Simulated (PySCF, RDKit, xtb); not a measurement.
# CH4GaSi+: from the formula to a structure, part 2 of 4

Only the formula CH4GaSi+ is given (charge +1). Aim: find the structure of lowest free energy at 200 K, then its properties.

xtb, the unnamed code and PySCF; isolated molecules. Earlier steps stand in the parts before.

**5. Refinement at PBE0-D3(BJ)/def2-SVP**

4 candidates are relaxed at PBE0-D3(BJ)/def2-SVP (chosen among the lowest in one piece). The first, c873:

start.xyz

```xyz
7
CH4GaSi
C      0.076665     1.096876    -0.387361
Ga    -1.498143     2.257385     1.069954
Si     0.193008    -0.646544    -0.867031
H      0.932466    -1.634744    -0.092367
H     -0.085160     1.749332    -1.254230
H     -0.516367    -1.205144    -2.010869
H      0.975561     1.435829     0.142445
```

job.py

```python
from pyscf import gto, dft
from pyscf.geomopt.geometric_solver import kernel as optimise

molecule = gto.M(
    atom='start.xyz',
    spin=0,
    charge=1,
    basis='def2-svp',
    verbose=3,
    max_memory=3720,
)

calc0 = dft.RKS(molecule)
calc0.xc = 'pbe0'
calc0 = calc0.density_fit(auxbasis='def2-universal-jkfit')
calc0.max_cycle = 100
calc0.conv_tol = 1e-09
calc0.grids.level = 3
calc0.disp = 'd3bj'
converged, mol_eq = optimise(calc0, maxsteps=120, convergence_set='GAU')
print('converged:', converged)
print(mol_eq.tostring())

calc0.reset(mol_eq)
molecule = mol_eq
calc0.kernel()
if not calc0.converged:
    calc0 = calc0.newton().run(calc0.mo_coeff, calc0.mo_occ)
energy = calc0.e_tot
print('E(%s) = %.9f' % ('PBE0', energy))
```

Launch:

```sh
$ OMP_NUM_THREADS=2 python job.py
```

The log of the run:

```text
#|     Arguments passed to driver run_optimizer():      |#
convergence_set           GAU
maxiter                   120
----------------------------------------------------------
Custom engine selected.
Bonds will be generated from interatomic distances less than 1.20 times sum of covalent radii
Creating artificial bond to isolated atom: 2-1
21 internal coordinates being used (instead of 21 Cartesians)
Internal coordinate system (atoms numbered from 1):
Distance 1-3
Distance 1-5
Distance 1-7
Distance 1-2
Distance 3-4
Distance 3-6
Angle 3-1-5
Angle 3-1-7
Angle 5-1-7
Angle 2-1-3
Angle 2-1-5
Angle 2-1-7
Angle 1-3-6
Angle 4-3-6
Out-of-Plane 3-1-4-6
Dihedral 5-1-3-4
Dihedral 5-1-3-6
Dihedral 7-1-3-4
Dihedral 7-1-3-6
Dihedral 2-1-3-4
Dihedral 2-1-3-6
Translation-X 1-7
Translation-Y 1-7
Translation-Z 1-7
Rotation-A 1-7
Rotation-B 1-7
Rotation-C 1-7
> ===== Optimization Info: ====
> Job type: Energy minimization
> Maximum number of optimization cycles: 120
> Initial / maximum trust radius (Angstrom): 0.100 / 0.300
> Convergence Criteria:
> Will converge when all 5 criteria are reached:
>  |Delta-E| < 1.00e-06
>  RMS-Grad  < 3.00e-04
>  Max-Grad  < 4.50e-04
>  RMS-Disp  < 1.20e-03
>  Max-Disp  < 1.80e-03
> === End Optimization Info ===

Geometry optimization cycle 1
Cartesian coordinates (Angstrom)
 Atom        New coordinates             dX        dY        dZ
   C   0.076665   1.096876  -0.387361    0.000000  0.000000  0.000000
  Ga  -1.498143   2.257385   1.069954    0.000000  0.000000  0.000000
  Si   0.193008  -0.646544  -0.867031    0.000000  0.000000  0.000000
   H   0.932466  -1.634744  -0.092367    0.000000  0.000000  0.000000
   H  -0.085160   1.749332  -1.254230    0.000000  0.000000  0.000000
   H  -0.516367  -1.205144  -2.010869    0.000000  0.000000  0.000000
   H   0.975561   1.435829   0.142445    0.000000  0.000000  0.000000

WARN: Mole.unit (angstrom) is changed to Bohr

converged SCF energy = -2253.77349064573
--------------- DFRKS_Scanner gradients ---------------
         x                y                z
0 C    -0.0033035851     0.0233881130     0.0077550143
1 Ga    -0.0059393064     0.0063718672     0.0059472660
2 Si     0.0015637508    -0.0343256210    -0.0089424996
3 H    -0.0042968710     0.0047031844    -0.0076996307
4 H     0.0069324377    -0.0020800977     0.0038012395
5 H     0.0069235678     0.0013567980     0.0070649056
6 H    -0.0018876212     0.0005859422    -0.0079290120
----------------------------------------------
cycle 1: E = -2253.77349065  dE = -2253.77  norm(grad) = 0.0481989
Step    0 : Gradient = 1.822e-02/3.551e-02 (rms/max) Energy = -2253.7734906457
Hessian Eigenvalues: 2.30000e-02 2.67020e-02 4.68376e-02 ... 2.51980e-01 3.40064e-01 3.40192e-01

Geometry optimization cycle 2
Cartesian coordinates (Angstrom)
 Atom        New coordinates             dX        dY        dZ
   C   0.127366   1.092782  -0.427155    0.050701 -0.004094 -0.039794
  Ga  -1.473784   2.097486   1.025954    0.024359 -0.159899 -0.044000
  Si   0.193896  -0.596266  -0.876032    0.000888  0.050278 -0.009001
   H   0.902358  -1.562546  -0.000919   -0.030108  0.072198  0.091448
   H  -0.086989   1.763335  -1.279090   -0.001829  0.014003 -0.024860
   H  -0.588111  -1.165732  -2.000955   -0.071744  0.039412  0.009914
   H   1.003859   1.423917   0.158939    0.028298 -0.011912  0.016494
converged SCF energy = -2253.77850256199
--------------- DFRKS_Scanner gradients ---------------
         x                y                z
0 C    -0.0023960492    -0.0047478514     0.0035954942
1 Ga    -0.0036723223     0.0031086840     0.0035321874
2 Si     0.0004901270     0.0043317722    -0.0031582119
3 H     0.0007353369     0.0000751110     0.0010726438
4 H     0.0021727111    -0.0010147223    -0.0027649417
5 H    -0.0001455913    -0.0013760053    -0.0007661620
6 H     0.0028129319    -0.0003804167    -0.0015109968
----------------------------------------------
cycle 2: E = -2253.77850256  dE = -0.00501192  norm(grad) = 0.011565
Step    1 : Displace = 9.118e-02/1.676e-01 (rms/max) Trust = 1.000e-01 (=) Grad = 4.371e-03/6.420e-03 (rms/max) E (change) = -2253.7785025620 (-5.012e-03) Quality = 1.164
Hessian Eigenvalues: 2.30000e-02 2.66221e-02 4.67956e-02 ... 2.97409e-01 3.40128e-01 3.51690e-01

Geometry optimization cycle 3
Cartesian coordinates (Angstrom)
 Atom        New coordinates             dX        dY        dZ
   C   0.161380   1.108341  -0.452753    0.034014  0.015558 -0.025598
  Ga  -1.456724   2.003687   0.977418    0.017061 -0.093799 -0.048536
  Si   0.203458  -0.587622  -0.851348    0.009561  0.008645  0.024684
   H   0.880487  -1.591819   0.008910   -0.021871 -0.029273  0.009830
   H  -0.096103   1.788125  -1.284571   -0.009114  0.024790 -0.005482
   H  -0.618998  -1.127419  -1.963256   -0.030887  0.038313  0.037698
   H   1.005443   1.459975   0.166378    0.001585  0.036059  0.007439
converged SCF energy = -2253.77948414878
--------------- DFRKS_Scanner gradients ---------------
         x                y                z
0 C    -0.0022036241    -0.0044844928    -0.0011002288
1 Ga    -0.0011375275     0.0005597075     0.0009998613
2 Si     0.0017017229     0.0076470762     0.0025953752
3 H     0.0004549906    -0.0022820206     0.0003187504
4 H     0.0000943491     0.0004486274    -0.0018790231
5 H    -0.0007431856    -0.0007140345    -0.0010248121
6 H     0.0018304518    -0.0011710375     0.0000923166
----------------------------------------------
cycle 3: E = -2253.77948415  dE = -0.000981587  norm(grad) = 0.0106298
Step    2 : Displace = 5.559e-02/1.065e-01 (rms/max) Trust = 1.414e-01 (+) Grad = 4.018e-03/8.253e-03 (rms/max) E (change) = -2253.7794841488 (-9.816e-04) Quality = 1.113
Hessian Eigenvalues: 2.29938e-02 2.56257e-02 3.60102e-02 ... 2.90224e-01 3.40454e-01 3.46605e-01

Geometry optimization cycle 4
Cartesian coordinates (Angstrom)
 Atom        New coordinates             dX        dY        dZ
   C   0.179301   1.110821  -0.462341    0.017921  0.002480 -0.009587
  Ga  -1.438427   1.959324   0.959911    0.018297 -0.044363 -0.017507
  Si   0.196668  -0.592759  -0.865301   -0.006789 -0.005138 -0.013953
   H   0.867690  -1.561664   0.031171   -0.012797  0.030155  0.022261
   H  -0.094647   1.803726  -1.274181    0.001455  0.015601  0.010390
   H  -0.635423  -1.136519  -1.963465   -0.016425 -0.009100 -0.000209
   H   1.004118   1.470095   0.174813   -0.001325  0.010120  0.008434
converged SCF energy = -2253.77966990007
--------------- DFRKS_Scanner gradients ---------------
         x                y                z
0 C     0.0004266437     0.0010015320     0.0006795214
1 Ga     0.0002455718    -0.0004672831    -0.0002899567
2 Si    -0.0003657227     0.0003130480    -0.0009049111
3 H     0.0000912019     0.0002485045     0.0005721831
4 H    -0.0001885869    -0.0005066568    -0.0001287154
5 H    -0.0003412979    -0.0004104839    -0.0002094544
6 H     0.0001310519    -0.0001720897     0.0002854801
----------------------------------------------
cycle 4: E = -2253.7796699  dE = -0.000185751  norm(grad) = 0.00205515
Step    3 : Displace = 2.865e-02/5.089e-02 (rms/max) Trust = 2.000e-01 (+) Grad = 7.768e-04/1.283e-03 (rms/max) E (change) = -2253.7796699001 (-1.858e-04) Quality = 0.750
Hessian Eigenvalues: 2.29954e-02 2.71607e-02 3.92256e-02 ... 2.83591e-01 3.40987e-01 3.43792e-01

Geometry optimization cycle 5
Cartesian coordinates (Angstrom)
 Atom        New coordinates             dX        dY        dZ
   C   0.173606   1.108481  -0.458950   -0.005695 -0.002340  0.003391
  Ga  -1.440500   1.978037   0.962332   -0.002073  0.018713  0.002420
  Si   0.198575  -0.595863  -0.860091    0.001906 -0.003103  0.005210
   H   0.873771  -1.575390   0.020477    0.006081 -0.013726 -0.010695
   H  -0.097744   1.799451  -1.273584   -0.003097 -0.004275  0.000597
   H  -0.628323  -1.133293  -1.963759    0.007100  0.003227 -0.000294
   H   0.999952   1.471176   0.173931   -0.004166  0.001081 -0.000882
converged SCF energy = -2253.77969967995
--------------- DFRKS_Scanner gradients ---------------
         x                y                z
0 C    -0.0000570450     0.0008215251     0.0001079113
1 Ga    -0.0000300901    -0.0000943692     0.0000065700
2 Si     0.0000302878    -0.0001898508    -0.0000570993
3 H    -0.0000526175    -0.0000946464    -0.0000283696
4 H     0.0000185041    -0.0001092432    -0.0000333322
5 H     0.0000163996    -0.0001340848     0.0000359325
6 H     0.0000732247    -0.0001934569    -0.0000279741
----------------------------------------------
cycle 5: E = -2253.77969968  dE = -2.97799e-05  norm(grad) = 0.000910442
Step    4 : Displace = 1.133e-02/1.921e-02 (rms/max) Trust = 2.000e-01 (=) Grad = 3.441e-04/8.305e-04 (rms/max) E (change) = -2253.7796996800 (-2.978e-05) Quality = 1.056
Hessian Eigenvalues: 2.29950e-02 2.65396e-02 4.02015e-02 ... 3.07391e-01 3.42496e-01 3.43615e-01

Geometry optimization cycle 6
Cartesian coordinates (Angstrom)
 Atom        New coordinates             dX        dY        dZ
   C   0.172931   1.106664  -0.458401   -0.000675 -0.001817  0.000549
  Ga  -1.439537   1.981220   0.961714    0.000963  0.003183 -0.000617
  Si   0.198757  -0.596761  -0.859959    0.000182 -0.000898  0.000132
   H   0.875415  -1.575964   0.019556    0.001644 -0.000574 -0.000920
   H  -0.098872   1.797979  -1.272670   -0.001128 -0.001473  0.000914
   H  -0.627690  -1.132247  -1.964681    0.000633  0.001045 -0.000921
   H   0.998444   1.471223   0.174493   -0.001508  0.000047  0.000562
converged SCF energy = -2253.77970187858
--------------- DFRKS_Scanner gradients ---------------
         x                y                z
0 C    -0.0000697904     0.0001948686     0.0000174837
1 Ga    -0.0000133877    -0.0000301419     0.0000063594
2 Si     0.0000250302     0.0000316098     0.0000143578
3 H    -0.0000429651    -0.0000197978    -0.0000429848
4 H     0.0000326328    -0.0000386568     0.0000007176
5 H     0.0000373926    -0.0000407428     0.0000496927
6 H     0.0000298241    -0.0000914538    -0.0000419536
----------------------------------------------
cycle 6: E = -2253.77970188  dE = -2.19862e-06  norm(grad) = 0.000263242
Step    5 : Displace = 2.049e-03/3.501e-03 (rms/max) Trust = 2.828e-01 (+) Grad = 9.950e-05/2.077e-04 (rms/max) E (change) = -2253.7797018786 (-2.199e-06) Quality = 1.326
Hessian Eigenvalues: 2.28884e-02 2.57519e-02 3.91215e-02 ... 3.01705e-01 3.41187e-01 3.42525e-01

Geometry optimization cycle 7
Cartesian coordinates (Angstrom)
 Atom        New coordinates             dX        dY        dZ
   C   0.172929   1.105678  -0.458197   -0.000003 -0.000986  0.000204
  Ga  -1.438827   1.982556   0.960961    0.000710  0.001336 -0.000754
  Si   0.198910  -0.597564  -0.860005    0.000154 -0.000803 -0.000046
   H   0.876458  -1.576486   0.019243    0.001043 -0.000522 -0.000313
   H  -0.099684   1.797195  -1.272120   -0.000812 -0.000783  0.000551
   H  -0.627723  -1.131688  -1.965362   -0.000033  0.000559 -0.000682
   H   0.997542   1.471733   0.175088   -0.000902  0.000510  0.000595
converged SCF energy = -2253.7797023115
--------------- DFRKS_Scanner gradients ---------------
         x                y                z
0 C    -0.0000423356    -0.0000073903     0.0000007320
1 Ga     0.0000136578    -0.0000028279    -0.0000097449
2 Si     0.0000062329     0.0000153466     0.0000094620
3 H    -0.0000022404    -0.0000058576    -0.0000024505
4 H     0.0000123724     0.0000143247     0.0000134685
5 H     0.0000040561    -0.0000073694     0.0000006409
6 H     0.0000070370    -0.0000006151    -0.0000083660
----------------------------------------------
cycle 7: E = -2253.77970231  dE = -4.32919e-07  norm(grad) = 5.72444e-05
Step    6 : Displace = 1.174e-03/1.805e-03 (rms/max) Trust = 3.000e-01 (+) Grad = 2.164e-05/4.298e-05 (rms/max) E (change) = -2253.7797023115 (-4.329e-07) Quality = 1.045
Hessian Eigenvalues: 2.27748e-02 2.59415e-02 3.72596e-02 ... 3.01470e-01 3.41068e-01 3.42539e-01

Geometry optimization cycle 8
Cartesian coordinates (Angstrom)
 Atom        New coordinates             dX        dY        dZ
   C   0.173067   1.105589  -0.458238    0.000138 -0.000089 -0.000041
  Ga  -1.438903   1.982411   0.960835   -0.000076 -0.000144 -0.000125
  Si   0.198976  -0.597653  -0.860026    0.000066 -0.000089 -0.000021
   H   0.876529  -1.576563   0.019220    0.000071 -0.000077 -0.000023
   H  -0.099720   1.796966  -1.272233   -0.000036 -0.000230 -0.000114
   H  -0.627810  -1.131594  -1.965354   -0.000087  0.000094  0.000008
   H   0.997565   1.471812   0.175100    0.000023  0.000079  0.000012
converged SCF energy = -2253.77970232807
--------------- DFRKS_Scanner gradients ---------------
         x                y                z
0 C    -0.0000288024    -0.0000098182     0.0000062030
1 Ga     0.0000112730    -0.0000017348    -0.0000080002
2 Si     0.0000034409     0.0000046018     0.0000007152
3 H    -0.0000017752     0.0000009348     0.0000000832
4 H     0.0000046983     0.0000105688     0.0000032485
5 H     0.0000017160    -0.0000013568     0.0000010986
6 H     0.0000082209     0.0000024264     0.0000004186
----------------------------------------------
cycle 8: E = -2253.77970233  dE = -1.65746e-08  norm(grad) = 3.76838e-05
Step    7 : Displace = 1.389e-04/2.267e-04 (rms/max) Trust = 3.000e-01 (=) Grad = 1.424e-05/3.106e-05 (rms/max) E (change) = -2253.7797023281 (-1.657e-08) Quality = 1.494
Hessian Eigenvalues: 2.27748e-02 2.59415e-02 3.72596e-02 ... 3.01470e-01 3.41068e-01 3.42539e-01
Converged! =D

converged: True
C           0.17306710        1.10558888       -0.45823833
Ga         -1.43890303        1.98241141        0.96083542
Si          0.19897583       -0.59765253       -0.86002595
H           0.87652908       -1.57656312        0.01922022
H          -0.09971999        1.79696578       -1.27223350
H          -0.62781030       -1.13159443       -1.96535424
H           0.99756549        1.47181202        0.17510023
converged SCF energy = -2253.77970232805
E(PBE0) = -2253.779702328
```

It took 33 s on 2 threads of Arm Neoverse V2, shared host; peak memory 0.84 GiB.

Energy change by step (eV): 0.0000, -0.1364, -0.1631, -0.1681, -0.1690, -0.1690, -0.1690, -0.1690.

After the run. Bond lengths: C1–Ga2 2.320 Å, C1–Si3 1.750 Å, Si3–H4 1.480 Å, C1–H5 1.102 Å, Si3–H6 1.480 Å, C1–H7 1.102 Å. Angles: Ga2–C1–Si3 121.2°, Ga2–C1–H5 92.4°, Ga2–C1–H7 92.4°, Si3–C1–H5 116.4°, Si3–C1–H7 116.4°, C1–Si3–H4 120.9°, C1–Si3–H6 120.9°, H5–C1–H7 113.6°, H4–Si3–H6 117.4°.

**6. Ranking at PBE0-D3(BJ)/def2-SVP**

| label | spin | r2SCAN-D4/def2-SVP (kcal/mol) | PBE0-D3(BJ)/def2-SVP, relaxed (kcal/mol) | time | note |
| --- | --- | --- | --- | --- | --- |
| c873 | singlet | 0.0 | 0.0 | 33 s | rearranged to [SiH2+][CH2][Ga] |
| c391 | singlet | 8.7 | 0.8 | 1.8 min | same minimum as c886a |
| c540 | singlet | 7.6 | 0.8 | 75 s | same minimum as c886a |
| c886a | singlet | 6.6 | 0.8 | 41 s | rearranged to [CH3][SiH].[Ga] ‡ |

‡ marks the bonded skeleton alone, with all bonds drawn single: no Lewis structure was assigned that passes a check against the bond lengths.

c873: Bond lengths: C1–Ga2 2.320 Å, C1–Si3 1.750 Å, Si3–H4 1.480 Å, C1–H5 1.102 Å, Si3–H6 1.480 Å, C1–H7 1.102 Å. Angles: Ga2–C1–Si3 121.2°, Ga2–C1–H5 92.4°, Ga2–C1–H7 92.4°, Si3–C1–H5 116.4°, Si3–C1–H7 116.4°, C1–Si3–H4 120.9°, C1–Si3–H6 120.9°, H5–C1–H7 113.6°, H4–Si3–H6 117.4°.

c391: Bond lengths: C1–Si3 1.852 Å, C1–H4 1.107 Å, C1–H5 1.098 Å, C1–H6 1.107 Å, Si3–H7 1.507 Å. Angles: C1–Si3–H7 105.1°, Si3–C1–H4 108.6°, Si3–C1–H5 114.8°, Si3–C1–H6 108.7°, H4–C1–H5 109.6°, H4–C1–H6 105.1°, H5–C1–H6 109.6°.

c540: Bond lengths: C1–Si3 1.852 Å, C1–H4 1.107 Å, Si3–H5 1.507 Å, C1–H6 1.098 Å, C1–H7 1.107 Å. Angles: C1–Si3–H5 105.2°, Si3–C1–H4 108.6°, Si3–C1–H6 114.8°, Si3–C1–H7 108.7°, H4–C1–H6 109.6°, H4–C1–H7 105.1°, H6–C1–H7 109.6°.

c886a: Bond lengths: C1–Si3 1.852 Å, C1–H4 1.107 Å, C1–H5 1.107 Å, C1–H6 1.098 Å, Si3–H7 1.507 Å. Angles: C1–Si3–H7 105.2°, Si3–C1–H4 108.8°, Si3–C1–H5 108.5°, Si3–C1–H6 114.7°, H4–C1–H5 105.1°, H4–C1–H6 109.7°, H5–C1–H6 109.6°.

(Part 2 of 4 ends here.)
